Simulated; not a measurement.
**Tm (bcc): the equilibrium volume**

Method: DFT PBE, scalar-relativistic, plane waves, PAW.

### 1 The starting structure

The structure is cubic, space group Im-3m (No. 229). The conventional cell has a = 3.922 Å, b = 3.922 Å, c = 3.922 Å, α = 90.00°, β = 90.00°, γ = 90.00°. Tm (site symmetry m-3m) is surrounded by 8 Tm at 3.40 Å.

As a file:

```cif
data_structure
_symmetry_space_group_name_H-M 'Im-3m'
_symmetry_Int_Tables_number 229
_cell_length_a 3.9218
_cell_length_b 3.9218
_cell_length_c 3.9218
_cell_angle_alpha 90.000
_cell_angle_beta 90.000
_cell_angle_gamma 90.000
_cell_volume 60.32
loop_
_atom_site_label
_atom_site_type_symbol
_atom_site_symmetry_multiplicity
_atom_site_Wyckoff_symbol
_atom_site_fract_x
_atom_site_fract_y
_atom_site_fract_z
_atom_site_occupancy
Tm1 Tm 2 a 0.00000 0.00000 0.00000 1
```

Starting moments: Tm 2.00 μB.

### 2 At the starting volume

Contents of input.yaml:

```yaml
crystal:
  lattice:
    - [-1.9608750258, 1.9608750258, 1.9608750258]
    - [1.9608750258, -1.9608750258, 1.9608750258]
    - [1.9608750258, 1.9608750258, -1.9608750258]
  atoms:
    - { symbol: Tm, position: [0.0, 0.0, 0.0], spin: 2.0 }
basis:
  ecutwfc: 420
  ecutrho_ratio: 4
kpoints:
  mp_grid: { grid: [16, 16, 16] }
hamiltonian:
  xc: pbe
scf:
  occupations: { method: gaussian, width: 0.05 }
output:
  forces: true
  stress: true
  eigenvalues: true
  populations: true
magnetization:
  spin_polarized: true
```

What time and memory should one allow on 2 threads of an Arm CPU, shared host?

About 65 s, with a peak of 0.47 GiB.
